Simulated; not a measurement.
**MnS2: one candidate of a structure search**

Method: DFT PBE, scalar-relativistic, plane waves, PAW.

## (1) Starting point

The structure is cubic, space group Fm-3m (No. 225). The conventional cell has a = 6.136 Å, b = 6.136 Å, c = 6.136 Å, α = 90.00°, β = 90.00°, γ = 90.00°. Mn (site symmetry m-3m) has 8 S at 2.66 Å as nearest neighbours. S (site symmetry -43m) has 4 Mn at 2.66 Å as nearest neighbours.

As a file:

```xyz
3
Lattice="0.0000 3.0681 3.0681 3.0681 0.0000 3.0681 3.0681 3.0681 0.0000" Properties=species:S:1:pos:R:3 pbc="T T T"
Mn    0.0000    0.0000    0.0000
S     4.6022    4.6022    4.6022
S     1.5341    1.5341    1.5341
```

The cell is invented: random cell by space group and Wyckoff sites (Fm-3m, No. 225). Lengths come from tabulated atomic sizes and are only a guess.

## (2) A first look at the guess

input.yaml

```yaml
crystal:
  lattice:
    - [0.0, 3.06810587, 3.06810587]
    - [3.06810587, 0.0, 3.06810587]
    - [3.06810587, 3.06810587, 0.0]
  atoms:
    - { symbol: Mn, position: [0.0, 0.0, 0.0], spin: 4.0 }
    - { symbol: S, position: [0.75, 0.75, 0.75] }
    - { symbol: S, position: [0.25, 0.25, 0.25] }
basis:
  ecutwfc: 420
kpoints:
  mp_grid: { grid: [6, 6, 6] }
hamiltonian:
  xc: pbe
scf:
  occupations: { method: gaussian, width: 0.1 }
  lower_state_search: "off"
output:
  forces: true
  stress: true
  eigenvalues: true
  populations: true
magnetization:
  spin_polarized: true
```

The run is started by

```console
> dft run input.yaml --threads 1 --pin off --max-ram 2048MiB --backend cpu --events-out ev --progress --plain --runs-dir out
```

What time and memory should one allow on 1 thread of Arm Neoverse V1, shared host?

About 3.6 s, with a peak of 0.31 GiB.
